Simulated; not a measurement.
**Pd3S2: a trial structure relaxed**

Aim: relax Pd3S2 from this start, A-type sesquioxide type (P-3m1, No. 164), and see where it ends.

Program: an electronic-structure code. Level of theory: DFT PBE, scalar-relativistic, plane waves, PAW. These are calculated values, not measurements.

1 further run of the same task is left out (set aside as unsound or not needed).

### 1 The system as given

Symmetry: P-3m1, No. 164, trigonal system. The conventional cell has a = 3.949 Å, b = 3.949 Å, c = 6.143 Å, α = 90.00°, β = 90.00°, γ = 120.00°. Pd (site symmetry -3m) is surrounded by 6 S at 2.73 Å. Pd (site symmetry 3m) has 4 S at 2.38 to 2.46 Å as nearest neighbours. S (site symmetry 3m) has 7 Pd at 2.38 to 2.73 Å as nearest neighbours.

As a file:

```cif
data_structure
_symmetry_space_group_name_H-M 'P-3m1'
_symmetry_Int_Tables_number 164
_cell_length_a 3.9486
_cell_length_b 3.9486
_cell_length_c 6.1433
_cell_angle_alpha 90.000
_cell_angle_beta 90.000
_cell_angle_gamma 120.000
_cell_volume 82.95
loop_
_atom_site_label
_atom_site_type_symbol
_atom_site_symmetry_multiplicity
_atom_site_Wyckoff_symbol
_atom_site_fract_x
_atom_site_fract_y
_atom_site_fract_z
_atom_site_occupancy
Pd1 Pd 1 a 0.00000 0.00000 0.00000 1
Pd2 Pd 2 d 0.33333 0.66667 0.64500 1
S1 S 2 d 0.33333 0.66667 0.24500 1
```

### 2 A first look at the start

The input, input.yaml:

```yaml
crystal:
  lattice:
    - [3.9485753842, 0.0, 0.0]
    - [-1.9742876921, 3.4195665915, 0.0]
    - [0.0, 0.0, 6.1433419049]
  atoms:
    - { symbol: Pd, position: [0.0, 0.0, 0.0] }
    - { symbol: Pd, position: [0.3333333333, 0.6666666667, 0.645] }
    - { symbol: Pd, position: [0.6666666667, 0.3333333333, 0.355] }
    - { symbol: S, position: [0.3333333333, 0.6666666667, 0.245] }
    - { symbol: S, position: [0.6666666667, 0.3333333333, 0.755] }
basis:
  ecutwfc: 420
kpoints:
  mp_grid: { grid: [6, 6, 4] }
hamiltonian:
  xc: pbe
scf:
  occupations: { method: gaussian, width: 0.1 }
  lower_state_search: "off"
output:
  forces: true
  stress: true
  eigenvalues: true
```

Run with:

```sh
$ dft run input.yaml --threads 1 --pin off --max-ram 2560MiB --backend cpu --events-out ev --progress --plain --runs-dir out
```

Log, cut to the lines that bear on the results:

```text
Warning: RAYON_NUM_THREADS=1 ignored (pool sized by the plan → 1); use --threads N
[...]
Pseudopotentials: kind: paw
Pseudopotential: Pd, paw, valence charge 18, recommended cutoff 420 eV (normal), Pd.paw
Pseudopotential: S, paw, valence charge 6, recommended cutoff 420 eV (normal), S.paw
Functional definition: PBE
[...]
Crystal: 5 atoms, lattice volume = 82.950 Å³
Basis set: ecut = 420 eV, 1641 PW (Γ), exchange–correlation on 54×54×90 points (8 copies of the dense FFT grid, shifted against one another)
Bands: 40, of which v1, the nominal top of the filled ones, is band 33 counted from 1 (32 counted from 0)
Symmetry: 12 space group operations
Space group: P-3m1 (ITA 164), of the structure as read, at distance tolerance 4.4e-5 Å
k-points: 24 of 144
[...]
SCF iter   1: F=—  HF=-22722.704858 eV  |F-HF|=—  |Δ(HF+E_count)|=         —  Δρ=1.28e-2  dr2=1.17e-1  ethr=1.77e-3  ⟨swp⟩=5.6  Hψ=3734  notcnv=0
[...]
SCF iter   8: F=-22722.686012 eV  HF=-22722.686012 eV  |F-HF|=4.36e-8  |Δ(HF+E_count)|=   1.34e-7  Δρ=5.86e-6  dr2=4.86e-8  ethr=1.52e-10  ⟨swp⟩=8.4  Hψ=3821  notcnv=0
[...]
SCF converged after 8 iterations
Free energy (F): -22722.686012 eV
[...]
E sigma→0 (E₀):  -22722.674759 eV
Entropy (-TS):   -0.022505 eV (-4.501 meV/atom)
Fermi energy:    14.323398 eV
[...]
--- Forces (eV/Å), atoms counted from 1 ---
  atom   1  Pd     0.00000000    -0.00000000     0.00000000
  atom   2  Pd     0.00000000     0.00000000     0.02945208
  atom   3  Pd     0.00000000    -0.00000000    -0.02945208
  atom   4  S     -0.00000000     0.00000000    -0.62173459
  atom   5  S      0.00000000    -0.00000000     0.62173459
[...]
--- Stress (GPa, compression-positive) ---
        4.811247       0.000000      -0.000000
        0.000000       4.811247      -0.000000
       -0.000000       0.000000      -0.764552
  P = ⅓ Tr σ = 2.9526 GPa (29.526 kbar)
--- Band table (eV; the first three rows and the last of 24) ---
[...]
```

Wall time 5.3 s (1 thread of Arm Neoverse V1, shared host); peak memory 0.35 GiB.

The probe gives pressure 3.0 GPa, largest force 0.62 eV/Å, gap on this mesh none (metal). With stress or forces this large, a rough relaxation on a coarse mesh goes ahead of the careful one.

### 3 A loose first relaxation

input.yaml: that of step 2 with these lines changed.

```diff
@@ -24 +24,6 @@
   eigenvalues: true
+relax:
+  adjacent_minimum: "off"
+  f_tol: 0.04
+  max_steps: 70
+  cell: { stress_tol: 0.4 }
```

Run with:

```sh
$ dft run input.yaml --threads 1 --pin off --max-ram 2560MiB --backend cpu --events-out ev --progress --plain --runs-dir out
```

Log:

```text
Warning: RAYON_NUM_THREADS=1 ignored (pool sized by the plan → 1); use --threads N
Engine: dft, aarch64-unknown-linux-gnu
[... 4 set-up lines as earlier in the session ...]
  parameter kappa = 0.804
  parameter beta = 0.06672455060314922
  exchange = pbe_x(kappa = kappa, mu = beta*pi^2/3)
  correlation = pbe_c(beta = beta)
Crystal: 5 atoms, lattice volume = 82.950 Å³
Basis set: ecut = 420 eV, 1641 PW (Γ), exchange–correlation on 54×54×90 points (8 copies of the dense FFT grid, shifted against one another)
Bands: 40, of which v1, the nominal top of the filled ones, is band 33 counted from 1 (32 counted from 0)
[... 2 set-up lines as earlier in the session ...]
k-points: 24 of 144
Non-local potential: Pd, projectors of the file, l = 0: 2, l = 1: 2, l = 2: 2, l = 3: 1
Non-local potential: S, projectors of the file, l = 0: 2, l = 1: 2, l = 2: 2
PAW form: soft (Blöchl's): semilocal exchange-correlation on the pseudo side does not see the compensation charge
PAW one-centre angular grid: Pd, 590 points (default); XC on 64 Gauss nodes
PAW one-centre angular grid: S, 110 points (default); XC on 64 Gauss nodes
Initial density: superposition of atomic densities (neutral atoms: chi_scale 0, normalization atom), corrected by the library's trained network
Initial wavefunctions: pseudopotential atomic-orbital guess
Functional: x = pbe(κ = 0.804, μ = 0.2195149727645171), c = pbe(β = 0.06672455060314922)
SCF iter   1: F=—  HF=-22722.704858 eV  |F-HF|=—  |Δ(HF+E_count)|=         —  Δρ=1.28e-2  dr2=1.17e-1  ethr=1.77e-3  ⟨swp⟩=5.6  Hψ=3734  notcnv=0
preconditioner: auto → LDOS  [metal: Δε(μ)=0.018 eV  Ē_g=8.308 eV  σ=0.100 eV  W_gap=0.10  n_scr=22 (ndim 8)  ℏωp=26.4 eV  f_vac=0.017  D(μ)=4.55/eV (n_scr^D=36)  β→1.0]
SCF iter   2: F=—  HF=-22722.692266 eV  |F-HF|=—  |Δ(HF+E_count)|=   1.26e-2  Δρ=7.02e-3  dr2=1.95e-2  ethr=1.78e-4  ⟨swp⟩=2.0  Hψ=1843  notcnv=0  defer=23
SCF iter   3: F=—  HF=-22722.686343 eV  |F-HF|=—  |Δ(HF+E_count)|=   5.92e-3  Δρ=1.63e-3  dr2=3.16e-3  ethr=2.96e-5  ⟨swp⟩=2.0  Hψ=1642  notcnv=0  defer=23
SCF iter   4: F=—  HF=-22722.686019 eV  |F-HF|=—  |Δ(HF+E_count)|=   3.24e-4  Δρ=4.10e-4  dr2=3.12e-4  ethr=4.79e-6  ⟨swp⟩=2.2  Hψ=1306  notcnv=0  defer=23
SCF iter   5: F=—  HF=-22722.685964 eV  |F-HF|=—  |Δ(HF+E_count)|=   5.52e-5  Δρ=1.44e-4  dr2=2.15e-5  ethr=4.73e-7  ⟨swp⟩=2.0  Hψ=1357  notcnv=0  defer=23
SCF iter   6: F=—  HF=-22722.686013 eV  |F-HF|=—  |Δ(HF+E_count)|=   4.93e-5  Δρ=6.75e-5  dr2=5.19e-6  ethr=3.26e-8  ⟨swp⟩=2.0  Hψ=1349  notcnv=0  defer=23
SCF iter   7: F=—  HF=-22722.686012 eV  |F-HF|=—  |Δ(HF+E_count)|=   7.68e-7  Δρ=2.04e-5  dr2=6.52e-7  ethr=7.87e-9  ⟨swp⟩=2.6  Hψ=1377  notcnv=0  defer=23
SCF iter   8: F=-22722.686012 eV  HF=-22722.686012 eV  |F-HF|=4.37e-8  |Δ(HF+E_count)|=   1.34e-7  Δρ=5.87e-6  dr2=4.87e-8  ethr=1.52e-10  ⟨swp⟩=8.4  Hψ=3821  notcnv=0
SCF 1 converged in 8 iterations: F = -22722.686012 eV  dr2 = 4.87e-8
relax step   1: F+E_penalty+E_count = -22722.68601201 eV  Δ(F+E_penalty+E_count) = +0.000e0 eV  max|allowed force component| = 6.217e-1 eV/Å  Δτ_max = 0.0000 Å  P = +2.953 GPa  Ω = 82.950 Å³  (8 SCF iters, dr2 threshold 1.00e-7 eV, accepted)
Crystal: 5 atoms, lattice volume = 82.015 Å³
Basis set: ecut = 420 eV, 1627 PW (Γ), exchange–correlation on 54×54×90 points (8 copies of the dense FFT grid, shifted against one another)
Initial density: handed on by an earlier stage of this run
Initial wavefunctions: those handed on with the density
iter 1 solved again at ethr=2.97e-4 eV; its pass at ethr=3.10e-3 eV (dr2=1.96e-1 eV) is discarded
SCF iter   1: F=—  HF=-22722.843387 eV  |F-HF|=—  |Δ(HF+E_count)|=         —  Δρ=1.34e-2  dr2=1.96e-1  ethr=2.97e-4  ⟨swp⟩=1.3  Hψ=4730  notcnv=0
preconditioner: auto → LDOS  [metal: Δε(μ)=0.040 eV  Ē_g=8.251 eV  σ=0.100 eV  W_gap=0.22  n_scr=22 (ndim 8)  ℏωp=26.6 eV  f_vac=0.019  D(μ)=5.79/eV (n_scr^D=54)  β→1.0]
SCF iter   2: F=—  HF=-22722.829328 eV  |F-HF|=—  |Δ(HF+E_count)|=   1.41e-2  Δρ=3.91e-3  dr2=1.83e-2  ethr=2.96e-4  ⟨swp⟩=2.0  Hψ=1452  notcnv=0
SCF iter   3: F=—  HF=-22722.826979 eV  |F-HF|=—  |Δ(HF+E_count)|=   2.35e-3  Δρ=2.66e-3  dr2=1.42e-2  ethr=2.78e-5  ⟨swp⟩=2.0  Hψ=1652  notcnv=0
SCF iter   4: F=—  HF=-22722.824459 eV  |F-HF|=—  |Δ(HF+E_count)|=   2.52e-3  Δρ=9.85e-4  dr2=1.25e-3  ethr=2.15e-5  ⟨swp⟩=2.0  Hψ=1396  notcnv=0
SCF iter   5: F=—  HF=-22722.824327 eV  |F-HF|=—  |Δ(HF+E_count)|=   1.32e-4  Δρ=2.13e-4  dr2=2.66e-5  ethr=1.90e-6  ⟨swp⟩=2.5  Hψ=1464  notcnv=0
SCF iter   6: F=—  HF=-22722.824307 eV  |F-HF|=—  |Δ(HF+E_count)|=   2.04e-5  Δρ=4.45e-5  dr2=8.05e-7  ethr=4.03e-8  ⟨swp⟩=2.0  Hψ=1428  notcnv=0
SCF iter   7: F=-22722.824307 eV  HF=-22722.824307 eV  |F-HF|=6.29e-8  |Δ(HF+E_count)|=   3.57e-7  Δρ=1.04e-5  dr2=1.06e-7  ethr=7.58e-10  ⟨swp⟩=5.5  Hψ=3828  notcnv=0
SCF 2 converged in 7 iterations: F = -22722.824307 eV  dr2 = 1.06e-7
relax step   2: F+E_penalty+E_count = -22722.82430722 eV  Δ(F+E_penalty+E_count) = -1.383e-1 eV  max|allowed force component| = 1.641e-1 eV/Å  Δτ_max = 0.0782 Å  P = +1.745 GPa  Ω = 82.015 Å³  energy of the carried Pulay correction = +2.728e-4 eV  (7 SCF iters, dr2 threshold 5.00e-7 eV, accepted)
Crystal: 5 atoms, lattice volume = 82.758 Å³
Basis set: ecut = 420 eV, 1639 PW (Γ), exchange–correlation on 54×54×90 points (8 copies of the dense FFT grid, shifted against one another)
iter 1 solved again at ethr=4.16e-5 eV; its pass at ethr=3.10e-3 eV (dr2=2.74e-2 eV) is discarded
SCF iter   1: F=—  HF=-22722.864183 eV  |F-HF|=—  |Δ(HF+E_count)|=         —  Δρ=5.16e-3  dr2=2.75e-2  ethr=4.16e-5  ⟨swp⟩=1.2  Hψ=4260  notcnv=0
preconditioner: auto → LDOS  [metal: Δε(μ)=0.001 eV  Ē_g=8.197 eV  σ=0.100 eV  W_gap=0.01  n_scr=22 (ndim 8)  ℏωp=26.5 eV  f_vac=0.022  D(μ)=6.90/eV (n_scr^D=96)  β→1.0]
SCF iter   2: F=—  HF=-22722.862021 eV  |F-HF|=—  |Δ(HF+E_count)|=   2.16e-3  Δρ=2.01e-3  dr2=3.42e-3  ethr=4.16e-5  ⟨swp⟩=2.3  Hψ=1412  notcnv=0
SCF iter   3: F=—  HF=-22722.861450 eV  |F-HF|=—  |Δ(HF+E_count)|=   5.70e-4  Δρ=1.15e-3  dr2=2.33e-3  ethr=5.18e-6  ⟨swp⟩=2.1  Hψ=1669  notcnv=0
SCF iter   4: F=—  HF=-22722.861126 eV  |F-HF|=—  |Δ(HF+E_count)|=   3.24e-4  Δρ=4.97e-4  dr2=3.15e-4  ethr=3.53e-6  ⟨swp⟩=2.0  Hψ=1387  notcnv=0
SCF iter   5: F=—  HF=-22722.861126 eV  |F-HF|=—  |Δ(HF+E_count)|=   4.25e-7  Δρ=1.47e-4  dr2=2.24e-5  ethr=4.78e-7  ⟨swp⟩=2.7  Hψ=1449  notcnv=0
SCF iter   6: F=—  HF=-22722.861123 eV  |F-HF|=—  |Δ(HF+E_count)|=   2.65e-6  Δρ=6.10e-5  dr2=5.21e-6  ethr=3.40e-8  ⟨swp⟩=2.1  Hψ=1335  notcnv=0
SCF iter   7: F=—  HF=-22722.861122 eV  |F-HF|=—  |Δ(HF+E_count)|=   6.69e-7  Δρ=2.91e-5  dr2=1.12e-6  ethr=7.89e-9  ⟨swp⟩=1.1  Hψ=964  notcnv=0
SCF iter   8: F=-22722.861122 eV  HF=-22722.861122 eV  |F-HF|=4.67e-8  |Δ(HF+E_count)|=   2.23e-7  Δρ=7.71e-6  dr2=6.06e-8  ethr=7.58e-10  ⟨swp⟩=4.4  Hψ=3241  notcnv=0
SCF 3 converged in 8 iterations: F = -22722.861122 eV  dr2 = 6.06e-8
relax step   3: F+E_penalty+E_count = -22722.86112220 eV  Δ(F+E_penalty+E_count) = -3.681e-2 eV  max|allowed force component| = 1.217e-1 eV/Å  Δτ_max = 0.0220 Å  P = -0.210 GPa  Ω = 82.758 Å³  energy of the carried Pulay correction = +5.575e-5 eV  (8 SCF iters, dr2 threshold 5.00e-7 eV, accepted)
[... 13 lines left out ...]
relax step   4: F+E_penalty+E_count = -22722.88014401 eV  Δ(F+E_penalty+E_count) = -1.902e-2 eV  max|allowed force component| = 1.719e-1 eV/Å  Δτ_max = 0.0338 Å  P = +0.405 GPa  Ω = 81.679 Å³  energy of the carried Pulay correction = +3.717e-4 eV  (8 SCF iters, dr2 threshold 5.00e-7 eV, accepted)
[... 11 lines left out ...]
relax step   5: F+E_penalty+E_count = -22722.89266411 eV  Δ(F+E_penalty+E_count) = -1.252e-2 eV  max|allowed force component| = 2.273e-1 eV/Å  Δτ_max = 0.1003 Å  P = +1.566 GPa  Ω = 79.854 Å³  energy of the carried Pulay correction = +9.152e-4 eV  (6 SCF iters, dr2 threshold 5.00e-7 eV, accepted)
[... 11 lines left out ...]
relax step   6: F+E_penalty+E_count = -22722.90104270 eV  Δ(F+E_penalty+E_count) = -8.379e-3 eV  max|allowed force component| = 9.271e-2 eV/Å  Δτ_max = 0.0562 Å  P = -0.769 GPa  Ω = 81.383 Å³  energy of the carried Pulay correction = +4.590e-4 eV  (6 SCF iters, dr2 threshold 5.00e-7 eV, accepted)
[... 10 lines left out ...]
relax step   7: F+E_penalty+E_count = -22722.90482502 eV  Δ(F+E_penalty+E_count) = -3.782e-3 eV  max|allowed force component| = 4.655e-2 eV/Å  Δτ_max = 0.0269 Å  P = +0.079 GPa  Ω = 80.781 Å³  energy of the carried Pulay correction = +6.375e-4 eV  (6 SCF iters, dr2 threshold 5.00e-7 eV, accepted)
[... 9 lines left out ...]
relax step   8: F+E_penalty+E_count = -22722.90537570 eV  Δ(F+E_penalty+E_count) = -5.507e-4 eV  max|allowed force component| = 1.089e-2 eV/Å  Δτ_max = 0.0084 Å  P = -0.015 GPa  Ω = 80.747 Å³  energy of the carried Pulay correction = +6.478e-4 eV  (5 SCF iters, dr2 threshold 1.35e-7 eV, accepted)
Basis set: ecut = 420 eV, 1583 PW (Γ), exchange–correlation on 60×60×72 points (8 copies of the dense FFT grid, shifted against one another)
Initial wavefunctions: pseudopotential atomic-orbital guess (no wavefunctions were taken with the density)
iter 1 solved again at ethr=1.00e-7 eV; its pass at ethr=3.10e-3 eV (dr2=6.62e-5 eV) is discarded
SCF iter   1: F=—  HF=-22722.904290 eV  |F-HF|=—  |Δ(HF+E_count)|=         —  Δρ=4.08e-4  dr2=1.20e-5  ethr=1.00e-7  ⟨swp⟩=3.1  Hψ=6258  notcnv=0
preconditioner: auto → LDOS  [metal: Δε(μ)=0.068 eV  Ē_g=8.195 eV  σ=0.100 eV  W_gap=0.34  n_scr=22 (ndim 8)  ℏωp=26.8 eV  f_vac=0.023  D(μ)=3.11/eV (n_scr^D=22)  β→1.0]
SCF iter   2: F=—  HF=-22722.904626 eV  |F-HF|=—  |Δ(HF+E_count)|=   3.36e-4  Δρ=1.03e-4  dr2=4.79e-6  ethr=1.82e-8  ⟨swp⟩=2.0  Hψ=1749  notcnv=0
SCF iter   3: F=—  HF=-22722.904622 eV  |F-HF|=—  |Δ(HF+E_count)|=   3.60e-6  Δρ=2.71e-5  dr2=4.13e-7  ethr=7.26e-9  ⟨swp⟩=2.0  Hψ=1748  notcnv=0
SCF iter   4: F=—  HF=-22722.904623 eV  |F-HF|=—  |Δ(HF+E_count)|=   1.61e-7  Δρ=6.17e-6  dr2=2.54e-8  ethr=6.25e-10  ⟨swp⟩=2.0  Hψ=1678  notcnv=0
SCF iter   5: F=-22722.904623 eV  HF=-22722.904623 eV  |F-HF|=1.56e-9  |Δ(HF+E_count)|=   1.13e-8  Δρ=1.64e-6  dr2=3.01e-9  ethr=4.85e-12  ⟨swp⟩=3.1  Hψ=3768  notcnv=0
SCF 9 converged in 5 iterations: F = -22722.904623 eV  dr2 = 3.01e-9
relax step   9: F+E_penalty+E_count = -22722.90462262 eV  Δ(F+E_penalty+E_count) = +7.531e-4 eV  max|allowed force component| = 1.126e-2 eV/Å  Δτ_max = 0.0000 Å  P = +0.012 GPa  Ω = 80.747 Å³  stress off target by 3.28e-2 GPa  SCF on the basis re-selected at this cell (its energy is not comparable with the rows above)  (5 SCF iters)
basis re-selected at this cell: Δ(F+E_penalty+E_count) = +7.531e-4 eV, ΔP = +0.027 GPa vs the last step (what re-selecting the basis moved, of the pressure what is left beyond the Pulay correction that the steps carried, after the strain that the cell walked since its last selection, with what the two solves' SCF thresholds leave and, on support functions, any second-order correction that the steps lacked; it is no measure of the basis error at this ecutwfc). The dense FFT grid was sized anew with the basis: this SCF ran on 30×30×36 points, the steps before it on 27×27×45, so part of this shift can come from that change (see relax.cell in the input reference). This SCF's stress stands 3.28e-2 GPa from its target on what of the cell is left free (relax.cell.stress_tol is 4.00e-1 GPa) and its largest allowed force component is 1.13e-2 eV/Å (relax.f_tol is 4.00e-2 eV/Å): within both
SCF converged after 5 iterations
Free energy (F): -22722.904623 eV
Harris-Foulkes:  -22722.904623 eV  (|F-HF|=1.56e-9)
Internal energy: -22722.889063 eV  (E = F + TS)
E sigma→0 (E₀):  -22722.896843 eV
Entropy (-TS):   -0.015560 eV (-3.112 meV/atom)
Fermi energy:    14.574891 eV
--- Per-component energies (eV) ---
  E_band       = -618.175487
  E_kinetic    = 1754.673501
  E_local      = -7044.129573  (includes V_loc(G=0)·N_el)
  E_nonlocal   = 713.989542
  E_hartree    = 2883.394078
  E_xc         = -698.381380
  E_vxc        = -807.534748  (∫ρ·V_xc dr)
  E_paw        = -12454.115112  (= ΣΔE_a)
  E_vpaw       = -1001.966432  (= ΣTr[D̂ρ^β])
  E_aug_tail   = 0.000654  (compensation charges beyond the density's cutoff)
  E_ewald      = -7878.320773
  E_smearing   = -0.015560  (= −TS)
  E_closure    = 0.000000  (closes the sum)
  Σ components = -22722.904623   (vs F -22722.904623, Δ=0.00e0)
--- Forces (eV/Å), atoms counted from 1 ---
  atom   1  Pd    -0.00000000     0.00000000     0.00000000
  atom   2  Pd     0.00000000    -0.00000000     0.00214848
  atom   3  Pd    -0.00000000     0.00000000    -0.00214848
  atom   4  S      0.00000000     0.00000000    -0.01126171
  atom   5  S     -0.00000000     0.00000000     0.01126171
  max |Σ_I F_I| component: 4.63e-18 eV/Å
--- Stress (GPa, compression-positive) ---
        0.032762      -0.000000      -0.000000
       -0.000000       0.032762      -0.000000
       -0.000000      -0.000000      -0.029308
  P = ⅓ Tr σ = 0.0121 GPa (0.121 kbar)
--- Band table (eV; the first three rows and the last of 24) ---
  k-point 0: bands = ["-69.7527", "-69.7403", "-69.5170", "-35.6745", "-35.6326", "-35.4608", "-35.4608", "-35.4169", "-35.4169", "-35.3443", "-35.3443", "-35.1234", "-0.2584", "1.2631", "8.3180", "8.6007", "8.6007", "9.4102", "9.4102", "10.4205", "10.4205", "10.7760", "11.9388", "12.6066", "12.6066", "12.6308", "12.6308", "12.8930", "12.8930", "13.2385", "13.7250", "14.8224", "14.8224", "15.5176", "15.6133", "15.6133", "17.1986", "20.4907", "20.4907", "21.6887"]
  k-point 1: bands = ["-69.7526", "-69.7404", "-69.5170", "-35.6748", "-35.6323", "-35.4625", "-35.4625", "-35.4140", "-35.4140", "-35.3455", "-35.3455", "-35.1235", "-0.1000", "1.1398", "7.9427", "8.3909", "8.3909", "9.5627", "9.5627", "10.4855", "10.7492", "10.7492", "11.9103", "11.9271", "11.9271", "12.5975", "12.5975", "13.0533", "13.4490", "13.4490", "14.4275", "14.7959", "14.7959", "15.7968", "15.7968", "16.6675", "17.3819", "19.7147", "19.7147", "21.0904"]
  k-point 2: bands = ["-69.7526", "-69.7404", "-69.5170", "-35.6750", "-35.6320", "-35.4640", "-35.4640", "-35.4112", "-35.4112", "-35.3468", "-35.3468", "-35.1236", "0.1148", "0.9562", "7.6834", "8.2421", "8.2421", "9.6552", "9.6552", "10.0245", "11.2053", "11.2053", "11.6587", "11.6587", "12.2127", "12.2127", "12.2776", "12.6719", "13.8152", "13.8152", "14.7698", "14.7698", "15.2065", "16.0539", "16.0539", "17.5895", "18.2901", "19.0102", "19.0102", "19.7698"]
  k-point 23: bands = ["-69.7464", "-69.7464", "-69.5171", "-35.6594", "-35.6594", "-35.4719", "-35.4357", "-35.4357", "-35.4048", "-35.3468", "-35.3468", "-35.1219", "0.8932", "0.8932", "7.9395", "7.9395", "8.1522", "9.6263", "9.6263", "10.4341", "11.1616", "11.2718", "11.3895", "11.3895", "11.9507", "12.4120", "12.4120", "12.5971", "12.5974", "12.5974", "13.9346", "13.9346", "14.2336", "15.6198", "15.6198", "19.9752", "19.9752", "20.1503", "20.3950", "21.7452"]
--- Relaxed structure (8 steps of the walk, 8 accepted, 1 SCFs on fresh bases) ---
  F+E_penalty+E_count = -22722.90462262 eV   max|allowed force component| = 1.126e-2 eV/Å   (the final SCF, on the basis selected at the relaxed cell)
  cell:  # Å, volume = 80.7467 Å³
    - [4.1808694483106, -3.712660030804066e-33, -2.1304375762284323e-17]
    - [-2.0904347241553, 3.6207391521432095, 1.0652187881142152e-17]
    - [-3.314614807695196e-17, -5.154581109468249e-33, 5.334099133826762]
  atoms:
    - { symbol: Pd, position: [-6.696384948239172e-34, 1.42679558805099e-34, -4.800367543939549e-19] }
    - { symbol: Pd, position: [0.3333333333333333, 0.6666666666666666, 0.6542475635154791] }
    - { symbol: Pd, position: [0.6666666666666666, 0.3333333333333333, 0.34575243648452075] }
    - { symbol: S, position: [0.3333333333333333, 0.6666666666666666, 0.20517955441666536] }
    - { symbol: S, position: [0.6666666666666666, 0.3333333333333333, 0.7948204455833349] }
```

Wall time 49 s (1 thread of Arm Neoverse V1, shared host); peak memory 0.37 GiB.

Relaxation path:

```csv
step,energy from step 1 (eV/cell),largest force component (eV/Å),pressure (GPa),volume (Å³)
1,0.0000,0.6217,2.95,82.95
2,-0.1383,0.1641,1.74,82.01
3,-0.1751,0.1217,-0.21,82.76
4,-0.1941,0.1719,0.40,81.68
5,-0.2067,0.2273,1.57,79.85
6,-0.2150,0.0927,-0.77,81.38
7,-0.2188,0.0466,0.08,80.78
8,-0.2194,0.0109,-0.01,80.75
9,-0.2186,0.0113,0.01,80.75
```

Step 1 is the start. Step 9 repeats the geometry before it on a plane-wave basis chosen anew for that cell, so its energy need not be comparable with the rows above.

|  | before | after | change |
| --- | --- | --- | --- |
| a (Å) | 3.949 | 4.181 | +5.9 % |
| b (Å) | 3.949 | 4.181 | +5.9 % |
| c (Å) | 6.143 | 5.334 | -13.2 % |
| volume (Å³/atom) | 16.59 | 16.15 | -2.7 % |
| shortest distance (Å) | 2.378 | 2.395 | +0.7 % |
| space group (0.01 Å) | P-3m1 | P-3m1 | same |

The run keeps the 12 symmetry operations of the start, so it could not have lowered the symmetry.

(Part 1 of 2 ends here.)
